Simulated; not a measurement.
# SrMg2Pd: a trial structure relaxed, part 2 of 3

Where does SrMg2Pd go from the start given, LiVS2 type (P-3m1, No. 164)?

DFT PBE, scalar-relativistic, plane waves, PAW.

## (3) Rough relaxation on the coarse mesh

input.yaml

```yaml
crystal:
  lattice:
    - [3.9155466604, 0.0, 0.0]
    - [-1.9577733302, 3.3909628776, 0.0]
    - [0.0, 0.0, 7.1100208953]
  atoms:
    - { symbol: Sr, position: [0.0, 0.0, 0.5] }
    - { symbol: Mg, position: [0.3333333333, 0.6666666667, 0.235] }
    - { symbol: Mg, position: [0.6666666667, 0.3333333333, 0.765] }
    - { symbol: Pd, position: [0.0, 0.0, 0.0] }
basis:
  ecutwfc: 420
kpoints:
  mp_grid: { grid: [6, 6, 4] }
hamiltonian:
  xc: pbe
scf:
  occupations: { method: gaussian, width: 0.1 }
  lower_state_search: "off"
output:
  forces: true
  stress: true
  eigenvalues: true
relax:
  adjacent_minimum: "off"
  f_tol: 0.04
  max_steps: 70
  cell: { stress_tol: 0.4 }
```

On the command line:

```sh
$ dft run input.yaml --threads 1 --pin off --max-ram 2560MiB --backend cpu --events-out ev --progress --plain --runs-dir out
```

The log of the run:

```text
Warning: RAYON_NUM_THREADS=1 ignored (pool sized by the plan → 1); use --threads N
Engine: dft, x86_64-unknown-linux-gnu
Pseudopotentials: kind: paw
Pseudopotential: Sr, paw, valence charge 10, recommended cutoff 420 eV (normal), Sr.paw
Pseudopotential: Mg, paw, valence charge 10, recommended cutoff 420 eV (normal), Mg.paw
Pseudopotential: Pd, paw, valence charge 18, recommended cutoff 420 eV (normal), Pd.paw
Functional definition: PBE
  parameter kappa = 0.804
  parameter beta = 0.06672455060314922
  exchange = pbe_x(kappa = kappa, mu = beta*pi^2/3)
  correlation = pbe_c(beta = beta)
Crystal: 4 atoms, lattice volume = 94.403 Å³
Basis set: ecut = 420 eV, 1883 PW (Γ), exchange–correlation on 54×54×96 points (8 copies of the dense FFT grid, shifted against one another)
Bands: 29, of which v1, the nominal top of the filled ones, is band 24 counted from 1 (23 counted from 0)
Symmetry: 12 space group operations
Space group: P-3m1 (ITA 164), of the structure as read, at distance tolerance 4.6e-5 Å
k-points: 24 of 144
Non-local potential: Sr, projectors of the file, l = 0: 3, l = 1: 2, l = 2: 2
Non-local potential: Mg, projectors of the file, l = 0: 3, l = 1: 2, l = 2: 1
Non-local potential: Pd, projectors of the file, l = 0: 2, l = 1: 2, l = 2: 2, l = 3: 1
PAW form: soft (Blöchl's): semilocal exchange-correlation on the pseudo side does not see the compensation charge
PAW one-centre angular grid: Sr, 110 points (default); XC on 64 Gauss nodes
PAW one-centre angular grid: Mg, 110 points (default); XC on 64 Gauss nodes
PAW one-centre angular grid: Pd, 590 points (default); XC on 64 Gauss nodes
Initial density: superposition of atomic densities (neutral atoms: chi_scale 0, normalization atom), corrected by the library's trained network
Initial wavefunctions: pseudopotential atomic-orbital guess
Functional: x = pbe(κ = 0.804, μ = 0.2195149727645171), c = pbe(β = 0.06672455060314922)
SCF iter   1: F=—  HF=-14363.157793 eV  |F-HF|=—  |Δ(HF+E_count)|=         —  Δρ=5.30e-3  dr2=1.02e-1  ethr=1.77e-3  ⟨swp⟩=7.2  Hψ=3307  notcnv=0
preconditioner: auto → Kerker (q_TF=auto, 2.437 Å⁻¹)  [metal: Δε(μ)=0.044 eV  Ē_g=8.411 eV  σ=0.100 eV  W_gap=0.24  n_scr=22 (ndim 8)  ℏωp=17.9 eV  f_vac=0.000  D(μ)=3.32/eV (n_scr^D=22)]
SCF iter   2: F=—  HF=-14363.153516 eV  |F-HF|=—  |Δ(HF+E_count)|=   4.28e-3  Δρ=3.38e-3  dr2=1.97e-2  ethr=2.13e-4  ⟨swp⟩=1.2  Hψ=892  notcnv=0
SCF iter   3: F=—  HF=-14363.151595 eV  |F-HF|=—  |Δ(HF+E_count)|=   1.92e-3  Δρ=2.22e-3  dr2=1.38e-2  ethr=4.09e-5  ⟨swp⟩=2.0  Hψ=922  notcnv=0  defer=5
SCF iter   4: F=—  HF=-14363.149915 eV  |F-HF|=—  |Δ(HF+E_count)|=   1.68e-3  Δρ=6.53e-4  dr2=7.01e-4  ethr=2.88e-5  ⟨swp⟩=1.3  Hψ=707  notcnv=0
SCF iter   5: F=—  HF=-14363.149819 eV  |F-HF|=—  |Δ(HF+E_count)|=   9.63e-5  Δρ=2.44e-4  dr2=1.27e-4  ethr=1.46e-6  ⟨swp⟩=2.0  Hψ=857  notcnv=0
SCF iter   6: F=—  HF=-14363.149813 eV  |F-HF|=—  |Δ(HF+E_count)|=   5.40e-6  Δρ=6.06e-5  dr2=8.82e-6  ethr=2.65e-7  ⟨swp⟩=1.0  Hψ=685  notcnv=0
SCF iter   7: F=—  HF=-14363.149806 eV  |F-HF|=—  |Δ(HF+E_count)|=   7.48e-6  Δρ=1.12e-5  dr2=3.93e-7  ethr=1.84e-8  ⟨swp⟩=1.5  Hψ=710  notcnv=0
SCF iter   8: F=-14363.149806 eV  HF=-14363.149806 eV  |F-HF|=2.81e-8  |Δ(HF+E_count)|=   1.16e-8  Δρ=4.17e-6  dr2=3.65e-8  ethr=2.08e-10  ⟨swp⟩=8.1  Hψ=3233  notcnv=0
SCF 1 converged in 8 iterations: F = -14363.149806 eV  dr2 = 3.65e-8
relax step   1: F+E_penalty+E_count = -14363.14980576 eV  Δ(F+E_penalty+E_count) = +0.000e0 eV  max|allowed force component| = 3.112e0 eV/Å  Δτ_max = 0.0000 Å  P = +8.435 GPa  Ω = 94.403 Å³  (8 SCF iters, dr2 threshold 1.00e-7 eV, accepted)
Crystal: 4 atoms, lattice volume = 98.992 Å³
Basis set: ecut = 420 eV, 1945 PW (Γ), exchange–correlation on 54×54×96 points (8 copies of the dense FFT grid, shifted against one another)
Initial density: handed on by an earlier stage of this run
Initial wavefunctions: those handed on with the density
iter 1 solved again at ethr=2.88e-3 eV; its pass at ethr=3.10e-3 eV (dr2=1.38e0 eV) is discarded
SCF iter   1: F=—  HF=-14364.582358 eV  |F-HF|=—  |Δ(HF+E_count)|=         —  Δρ=1.54e-2  dr2=1.37e0  ethr=2.88e-3  ⟨swp⟩=1.0  Hψ=4172  notcnv=0
preconditioner: auto → Resta (q_TF=auto, 2.418 Å⁻¹)  ε∞=5.1  [insulator: Δε(μ)=0.136 eV  Ē_g=8.687 eV  σ=0.100 eV  W_gap=0.51  n_scr=22 (ndim 8)  ℏωp=17.5 eV  f_vac=0.000  D(μ)=2.45/eV (n_scr^D=22)  ε∞_Penn≈5.1]
SCF iter   2: F=—  HF=-14364.399741 eV  |F-HF|=—  |Δ(HF+E_count)|=   1.83e-1  Δρ=1.13e-2  dr2=1.19e-1  ethr=2.85e-3  ⟨swp⟩=2.8  Hψ=964  notcnv=0
preconditioner: auto → Kerker (q_TF=auto, 2.418 Å⁻¹)  [metal: Δε(μ)=0.048 eV  Ē_g=4.244 eV  σ=0.100 eV  W_gap=0.26  n_scr=22 (ndim 8)  ℏωp=14.9 eV  f_vac=0.000  D(μ)=2.12/eV (n_scr^D=10)]
SCF iter   3: F=—  HF=-14364.384106 eV  |F-HF|=—  |Δ(HF+E_count)|=   1.56e-2  Δρ=3.26e-3  dr2=4.44e-2  ethr=2.49e-4  ⟨swp⟩=2.0  Hψ=1146  notcnv=0  defer=3
SCF iter   4: F=—  HF=-14364.379201 eV  |F-HF|=—  |Δ(HF+E_count)|=   4.90e-3  Δρ=1.40e-3  dr2=4.65e-3  ethr=9.25e-5  ⟨swp⟩=1.8  Hψ=710  notcnv=0  defer=3
SCF iter   5: F=—  HF=-14364.378977 eV  |F-HF|=—  |Δ(HF+E_count)|=   2.24e-4  Δρ=4.47e-4  dr2=6.20e-4  ethr=9.68e-6  ⟨swp⟩=1.8  Hψ=738  notcnv=0  defer=3
SCF iter   6: F=—  HF=-14364.378906 eV  |F-HF|=—  |Δ(HF+E_count)|=   7.12e-5  Δρ=6.06e-5  dr2=6.08e-6  ethr=1.29e-6  ⟨swp⟩=2.0  Hψ=791  notcnv=0  defer=3
SCF iter   7: F=—  HF=-14364.378955 eV  |F-HF|=—  |Δ(HF+E_count)|=   4.95e-5  Δρ=2.27e-5  dr2=6.39e-7  ethr=1.27e-8  ⟨swp⟩=2.0  Hψ=1254  notcnv=0  defer=5
SCF iter   8: F=-14364.378955 eV  HF=-14364.378955 eV  |F-HF|=1.73e-8  |Δ(HF+E_count)|=   6.23e-8  Δρ=7.21e-6  dr2=8.24e-8  ethr=8.33e-10  ⟨swp⟩=8.5  Hψ=2873  notcnv=0
SCF 2 converged in 8 iterations: F = -14364.378955 eV  dr2 = 8.24e-8
relax step   2: F+E_penalty+E_count = -14364.37895539 eV  Δ(F+E_penalty+E_count) = -1.229e0 eV  max|allowed force component| = 2.120e0 eV/Å  Δτ_max = 0.1955 Å  P = +5.368 GPa  Ω = 98.992 Å³  energy of the carried Pulay correction = -3.772e-4 eV  (8 SCF iters, dr2 threshold 4.00e-7 eV, accepted)
Crystal: 4 atoms, lattice volume = 103.034 Å³
Basis set: ecut = 420 eV, 2017 PW (Γ), exchange–correlation on 54×54×96 points (8 copies of the dense FFT grid, shifted against one another)
iter 1 solved again at ethr=2.17e-3 eV; its pass at ethr=3.10e-3 eV (dr2=1.04e0 eV) is discarded
SCF iter   1: F=—  HF=-14365.281210 eV  |F-HF|=—  |Δ(HF+E_count)|=         —  Δρ=1.31e-2  dr2=1.03e0  ethr=2.17e-3  ⟨swp⟩=1.0  Hψ=4167  notcnv=0
preconditioner: auto → Kerker (q_TF=auto, 2.402 Å⁻¹)  [metal: Δε(μ)=0.021 eV  Ē_g=4.837 eV  σ=0.100 eV  W_gap=0.12  n_scr=22 (ndim 8)  ℏωp=14.6 eV  f_vac=0.000  D(μ)=2.80/eV (n_scr^D=22)]
SCF iter   2: F=—  HF=-14365.184554 eV  |F-HF|=—  |Δ(HF+E_count)|=   9.67e-2  Δρ=7.06e-3  dr2=2.95e-1  ethr=2.14e-3  ⟨swp⟩=2.0  Hψ=762  notcnv=0
SCF iter   3: F=—  HF=-14365.147115 eV  |F-HF|=—  |Δ(HF+E_count)|=   3.74e-2  Δρ=4.16e-3  dr2=8.72e-2  ethr=6.14e-4  ⟨swp⟩=1.8  Hψ=915  notcnv=0  defer=3
SCF iter   4: F=—  HF=-14365.135315 eV  |F-HF|=—  |Δ(HF+E_count)|=   1.18e-2  Δρ=1.18e-3  dr2=3.36e-3  ethr=1.82e-4  ⟨swp⟩=2.0  Hψ=800  notcnv=0  defer=3
SCF iter   5: F=—  HF=-14365.134436 eV  |F-HF|=—  |Δ(HF+E_count)|=   8.79e-4  Δρ=5.42e-4  dr2=3.35e-4  ethr=6.99e-6  ⟨swp⟩=2.0  Hψ=933  notcnv=0  defer=4
SCF iter   6: F=—  HF=-14365.134303 eV  |F-HF|=—  |Δ(HF+E_count)|=   1.33e-4  Δρ=9.99e-5  dr2=1.80e-5  ethr=6.99e-7  ⟨swp⟩=2.0  Hψ=869  notcnv=0  defer=12
SCF iter   7: F=—  HF=-14365.134300 eV  |F-HF|=—  |Δ(HF+E_count)|=   3.09e-6  Δρ=3.71e-5  dr2=1.27e-6  ethr=3.76e-8  ⟨swp⟩=2.0  Hψ=1204  notcnv=0  defer=12
SCF iter   8: F=-14365.134300 eV  HF=-14365.134300 eV  |F-HF|=3.98e-8  |Δ(HF+E_count)|=   1.15e-7  Δρ=9.25e-6  dr2=1.52e-7  ethr=8.33e-10  ⟨swp⟩=9.5  Hψ=3174  notcnv=0
SCF 3 converged in 8 iterations: F = -14365.134300 eV  dr2 = 1.52e-7
relax step   3: F+E_penalty+E_count = -14365.13429952 eV  Δ(F+E_penalty+E_count) = -7.553e-1 eV  max|allowed force component| = 1.113e0 eV/Å  Δτ_max = 0.1953 Å  P = +3.670 GPa  Ω = 103.034 Å³  energy of the carried Pulay correction = -6.950e-4 eV  (8 SCF iters, dr2 threshold 4.00e-7 eV, accepted)
[... from here on, the SCF cycles and remarks between the steps are left out ...]
relax step   4: F+E_penalty+E_count = -14365.54227296 eV  Δ(F+E_penalty+E_count) = -4.080e-1 eV  max|allowed force component| = 3.297e-1 eV/Å  Δτ_max = 0.1950 Å  P = +1.570 GPa  Ω = 110.744 Å³  energy of the carried Pulay correction = -1.267e-3 eV  (10 SCF iters, dr2 threshold 4.00e-7 eV, accepted)
relax step   5: F+E_penalty+E_count = -14365.69014759 eV  Δ(F+E_penalty+E_count) = -1.479e-1 eV  max|allowed force component| = 9.557e-2 eV/Å  Δτ_max = 0.1203 Å  P = -0.133 GPa  Ω = 117.416 Å³  energy of the carried Pulay correction = -1.728e-3 eV  (8 SCF iters, dr2 threshold 4.00e-7 eV, accepted)
relax step   6: F+E_penalty+E_count = -14365.76629477 eV  Δ(F+E_penalty+E_count) = -7.615e-2 eV  max|allowed force component| = 1.504e-2 eV/Å  Δτ_max = 0.0971 Å  P = -0.488 GPa  Ω = 118.556 Å³  energy of the carried Pulay correction = -1.804e-3 eV  (7 SCF iters, dr2 threshold 4.00e-7 eV, accepted)
relax step   7: F+E_penalty+E_count = -14365.85072870 eV  Δ(F+E_penalty+E_count) = -8.443e-2 eV  max|allowed force component| = 9.260e-2 eV/Å  Δτ_max = 0.0477 Å  P = -0.287 GPa  Ω = 116.708 Å³  energy of the carried Pulay correction = -1.680e-3 eV  (7 SCF iters, dr2 threshold 4.00e-7 eV, accepted)
relax step   8: F+E_penalty+E_count = -14365.93036936 eV  Δ(F+E_penalty+E_count) = -7.964e-2 eV  max|allowed force component| = 1.722e-1 eV/Å  Δτ_max = 0.0686 Å  P = -0.162 GPa  Ω = 114.866 Å³  energy of the carried Pulay correction = -1.555e-3 eV  (7 SCF iters, dr2 threshold 4.00e-7 eV, accepted)
relax step   9: F+E_penalty+E_count = -14365.94661833 eV  Δ(F+E_penalty+E_count) = -1.625e-2 eV  max|allowed force component| = 1.384e-1 eV/Å  Δτ_max = 0.1164 Å  P = +0.564 GPa  Ω = 112.075 Å³  energy of the carried Pulay correction = -1.361e-3 eV  (6 SCF iters, dr2 threshold 4.00e-7 eV, accepted)
relax step  10: F+E_penalty+E_count = -14365.96262823 eV  Δ(F+E_penalty+E_count) = -1.601e-2 eV  max|allowed force component| = 8.907e-2 eV/Å  Δτ_max = 0.0164 Å  P = +0.261 GPa  Ω = 113.621 Å³  energy of the carried Pulay correction = -1.469e-3 eV  (6 SCF iters, dr2 threshold 4.00e-7 eV, accepted)
relax step  11: F+E_penalty+E_count = -14365.96599420 eV  Δ(F+E_penalty+E_count) = -3.366e-3 eV  max|allowed force component| = 1.945e-2 eV/Å  Δτ_max = 0.1141 Å  P = -0.558 GPa  Ω = 116.000 Å³  energy of the carried Pulay correction = -1.633e-3 eV  (6 SCF iters, dr2 threshold 4.00e-7 eV, accepted)
relax step  12: F+E_penalty+E_count = -14365.96795443 eV  Δ(F+E_penalty+E_count) = -1.960e-3 eV  max|allowed force component| = 3.626e-2 eV/Å  Δτ_max = 0.0200 Å  P = +0.407 GPa  Ω = 113.827 Å³  energy of the carried Pulay correction = -1.483e-3 eV  (6 SCF iters, dr2 threshold 4.00e-7 eV, accepted)
relax step  13: F+E_penalty+E_count = -14365.96941641 eV  Δ(F+E_penalty+E_count) = -1.462e-3 eV  max|allowed force component| = 3.056e-3 eV/Å  Δτ_max = 0.0129 Å  P = +0.017 GPa  Ω = 114.539 Å³  energy of the carried Pulay correction = -1.533e-3 eV  (5 SCF iters, dr2 threshold 4.00e-7 eV, accepted)
relax step  14: F+E_penalty+E_count = -14366.05624881 eV  Δ(F+E_penalty+E_count) = -8.683e-2 eV  max|allowed force component| = 3.191e-3 eV/Å  Δτ_max = 0.0000 Å  P = +1.250 GPa  Ω = 114.539 Å³  stress off target by 1.81e0 GPa  SCF on the basis re-selected at this cell (its energy is not comparable with the rows above)  (7 SCF iters)
relax step  15: F+E_penalty+E_count = -14366.08255291 eV  Δ(F+E_penalty+E_count) = -2.630e-2 eV  max|allowed force component| = 4.880e-3 eV/Å  Δτ_max = 0.0637 Å  P = +0.486 GPa  Ω = 117.068 Å³  energy of the carried Pulay correction = -2.089e-4 eV  (6 SCF iters, dr2 threshold 4.00e-7 eV, accepted)
relax step  16: F+E_penalty+E_count = -14366.08883898 eV  Δ(F+E_penalty+E_count) = -6.286e-3 eV  max|allowed force component| = 1.550e-2 eV/Å  Δτ_max = 0.0519 Å  P = +0.023 GPa  Ω = 118.788 Å³  energy of the carried Pulay correction = -3.860e-4 eV  (7 SCF iters, dr2 threshold 4.00e-7 eV, accepted)
iter 1 solved again at ethr=2.82e-6 eV; its pass at ethr=3.10e-3 eV (dr2=1.35e-3 eV) is discarded
SCF iter   1: F=—  HF=-14366.088933 eV  |F-HF|=—  |Δ(HF+E_count)|=         —  Δρ=1.25e-4  dr2=6.36e-7  ethr=2.82e-6  ⟨swp⟩=3.0  Hψ=5029  notcnv=0
eigensolver tolerance schedule: the retry pair's looser diagonalisation over-reported the residual by 2126.18 of it (diagonalisation noise at an unbounded share of the residual, at the tolerance the schedule requests for it); recorded, not acted on — ethr = c·dr2/N_el stays at c = 1.0e-1
preconditioner: auto → Resta (q_TF=auto, 2.346 Å⁻¹)  ε∞=9.3  [insulator: Δε(μ)=0.105 eV  Ē_g=4.740 eV  σ=0.100 eV  W_gap=0.52  n_scr=22 (ndim 8)  ℏωp=13.6 eV  f_vac=0.000  D(μ)=2.69/eV (n_scr^D=20)  ε∞_Penn≈9.3]
SCF iter   2: F=—  HF=-14366.089045 eV  |F-HF|=—  |Δ(HF+E_count)|=   1.12e-4  Δρ=6.33e-5  dr2=1.67e-7  ethr=1.33e-9  ⟨swp⟩=2.8  Hψ=1417  notcnv=0
SCF iter   3: F=—  HF=-14366.089091 eV  |F-HF|=—  |Δ(HF+E_count)|=   4.61e-5  Δρ=5.54e-6  dr2=3.48e-8  ethr=3.48e-10  ⟨swp⟩=2.0  Hψ=883  notcnv=0
SCF iter   4: F=-14366.089091 eV  HF=-14366.089091 eV  |F-HF|=9.39e-9  |Δ(HF+E_count)|=   1.14e-7  Δρ=1.74e-6  dr2=2.37e-9  ethr=5.33e-12  ⟨swp⟩=6.1  Hψ=3387  notcnv=0
SCF 17 converged in 4 iterations: F = -14366.089091 eV  dr2 = 2.37e-9
relax step  17: F+E_penalty+E_count = -14366.08909129 eV  Δ(F+E_penalty+E_count) = -2.523e-4 eV  max|allowed force component| = 1.550e-2 eV/Å  Δτ_max = 0.0000 Å  P = +0.015 GPa  Ω = 118.788 Å³  stress off target by 6.72e-2 GPa  SCF on the basis re-selected at this cell (its energy is not comparable with the rows above)  (4 SCF iters)
basis re-selected at this cell: Δ(F+E_penalty+E_count) = -2.523e-4 eV, ΔP = -0.009 GPa vs the last step (what re-selecting the basis moved, of the pressure what is left beyond the Pulay correction that the steps carried, after the strain that the cell walked since its last selection, with what the two solves' SCF thresholds leave and, on support functions, any second-order correction that the steps lacked; it is no measure of the basis error at this ecutwfc). This SCF's stress stands 6.72e-2 GPa from its target on what of the cell is left free (relax.cell.stress_tol is 4.00e-1 GPa) and its largest allowed force component is 1.55e-2 eV/Å (relax.f_tol is 4.00e-2 eV/Å): within both
SCF converged after 4 iterations
Free energy (F): -14366.089091 eV
Harris-Foulkes:  -14366.089091 eV  (|F-HF|=9.39e-9)
Internal energy: -14366.075633 eV  (E = F + TS)
E sigma→0 (E₀):  -14366.082362 eV
Entropy (-TS):   -0.013458 eV (-3.365 meV/atom)
Fermi energy:    6.701784 eV
--- Per-component energies (eV) ---
  E_band       = -1185.157458
  E_kinetic    = 909.296960
  E_local      = -8153.711371  (includes V_loc(G=0)·N_el)
  E_nonlocal   = 609.706760
  E_hartree    = 3161.658112
  E_xc         = -398.465749
  E_vxc        = -446.391172  (∫ρ·V_xc dr)
  E_paw        = -7030.061081  (= ΣΔE_a)
  E_vpaw       = -427.371812  (= ΣTr[D̂ρ^β])
  E_aug_tail   = 0.000197  (compensation charges beyond the density's cutoff)
  E_ewald      = -3464.499461
  E_smearing   = -0.013458  (= −TS)
  E_closure    = 0.000000  (closes the sum)
  Σ components = -14366.089091   (vs F -14366.089091, Δ=0.00e0)
--- Forces (eV/Å), atoms counted from 1 ---
  atom   1  Sr     0.00000000     0.00000000     0.00000000
  atom   2  Mg     0.00000000     0.00000000    -0.01549888
  atom   3  Mg     0.00000000    -0.00000000     0.01549888
  atom   4  Pd    -0.00000000     0.00000000     0.00000000
  max |Σ_I F_I| component: 1.73e-18 eV/Å
--- Stress (GPa, compression-positive) ---
        0.055618      -0.000000       0.000000
       -0.000000       0.055618       0.000000
        0.000000       0.000000      -0.067215
  P = ⅓ Tr σ = 0.0147 GPa (0.147 kbar)
--- Band table (eV; the first three rows and the last of 24) ---
  k-point 0: bands = ["-77.7272", "-69.0212", "-69.0146", "-43.4725", "-43.4725", "-43.4487", "-35.8043", "-35.8029", "-35.7757", "-35.7757", "-35.7418", "-35.7418", "-29.3663", "-11.3889", "-11.3889", "-11.3062", "0.8586", "3.4599", "3.4599", "3.5255", "3.8956", "3.8956", "6.0568", "6.1563", "8.9807", "8.9807", "9.4410", "9.4410", "10.7335"]
  k-point 1: bands = ["-77.7272", "-69.0212", "-69.0146", "-43.4725", "-43.4725", "-43.4487", "-35.8043", "-35.8029", "-35.7757", "-35.7757", "-35.7418", "-35.7418", "-29.3657", "-11.3893", "-11.3893", "-11.3207", "1.0160", "3.4674", "3.4674", "3.6768", "3.9448", "3.9448", "4.7623", "7.6270", "8.8131", "8.8131", "9.0988", "9.0988", "10.9002"]
  k-point 2: bands = ["-77.7272", "-69.0212", "-69.0146", "-43.4725", "-43.4725", "-43.4488", "-35.8043", "-35.8029", "-35.7757", "-35.7757", "-35.7418", "-35.7418", "-29.3652", "-11.3897", "-11.3897", "-11.3350", "1.1977", "3.4749", "3.4749", "3.8455", "3.9967", "3.9967", "4.1798", "8.4230", "8.4778", "8.4778", "9.1443", "9.1443", "10.7342"]
  k-point 23: bands = ["-77.7272", "-69.0179", "-69.0179", "-43.4726", "-43.4726", "-43.4488", "-35.8050", "-35.8050", "-35.7799", "-35.7573", "-35.7573", "-35.7381", "-29.3631", "-11.4228", "-11.4228", "-11.3263", "3.2071", "3.2071", "3.7257", "3.7647", "3.7647", "4.6915", "4.8043", "4.8043", "7.0316", "7.0316", "7.1643", "10.2880", "10.6058"]
--- Relaxed structure (15 steps of the walk, 15 accepted, 2 SCFs on fresh bases) ---
  F+E_penalty+E_count = -14366.08909129 eV   max|allowed force component| = 1.550e-2 eV/Å   (the final SCF, on the basis selected at the relaxed cell)
  cell:  # Å, volume = 118.7882 Å³
    - [4.778180953440946, -3.5331561888402444e-33, -3.3123339270377287e-34]
    - [-2.389090476720473, 4.138026089558808, -2.163547978604937e-32]
    - [-6.014680829030712e-34, -4.571157430063342e-32, 6.007826324250821]
  atoms:
    - { symbol: Sr, position: [-6.1878408286977e-35, 2.3073359047208346e-34, 0.5000000000000001] }
    - { symbol: Mg, position: [0.3333333333333333, 0.6666666666666667, 0.06389005467266377] }
    - { symbol: Mg, position: [0.6666666666666669, 0.3333333333333333, 0.9361099453273366] }
    - { symbol: Pd, position: [-1.1885408531138517e-34, -2.35466587199715e-34, 1.9518631537339385e-18] }
```

Run time: 40 s. Hardware: 1 thread of Intel Xeon 6975P-C (Granite Rapids), shared host; peak memory 0.46 GiB.

Step by step:

```
step  E - E(step 1) (eV/cell)  largest force component (eV/Å)  pressure (GPa)  volume (Å³)
   1                   0.0000                          3.1118            8.43        94.40
   2                  -1.2291                          2.1204            5.37        98.99
   3                  -1.9845                          1.1133            3.67       103.03
   4                  -2.3925                          0.3297            1.57       110.74
   5                  -2.5403                          0.0956           -0.13       117.42
   6                  -2.6165                          0.0150           -0.49       118.56
   7                  -2.7009                          0.0926           -0.29       116.71
   8                  -2.7806                          0.1722           -0.16       114.87
   9                  -2.7968                          0.1384            0.56       112.08
  10                  -2.8128                          0.0891            0.26       113.62
  11                  -2.8162                          0.0194           -0.56       116.00
  12                  -2.8181                          0.0363            0.41       113.83
  13                  -2.8196                          0.0031            0.02       114.54
  14                  -2.9064                          0.0032            1.25       114.54
  15                  -2.9327                          0.0049            0.49       117.07
  16                  -2.9390                          0.0155            0.02       118.79
  17                  -2.9393                          0.0155            0.01       118.79
```

Step 1 is the start. Steps 14, 17 each repeat the geometry before them on a plane-wave basis chosen anew, so the energy can jump there without any move.

|  | before | after | change |
| --- | --- | --- | --- |
| a (Å) | 3.916 | 4.778 | +22.0 % |
| b (Å) | 3.916 | 4.778 | +22.0 % |
| c (Å) | 7.110 | 6.008 | -15.5 % |
| volume (Å³/atom) | 23.60 | 29.70 | +25.8 % |
| shortest distance (Å) | 2.811 | 2.785 | -0.9 % |
| space group (0.01 Å) | P-3m1 | P-3m1 | same |

Forces and stress were held to the start's 12 operations: a distortion of lower symmetry was not tested.

(Part 2 of 3 ends here.)
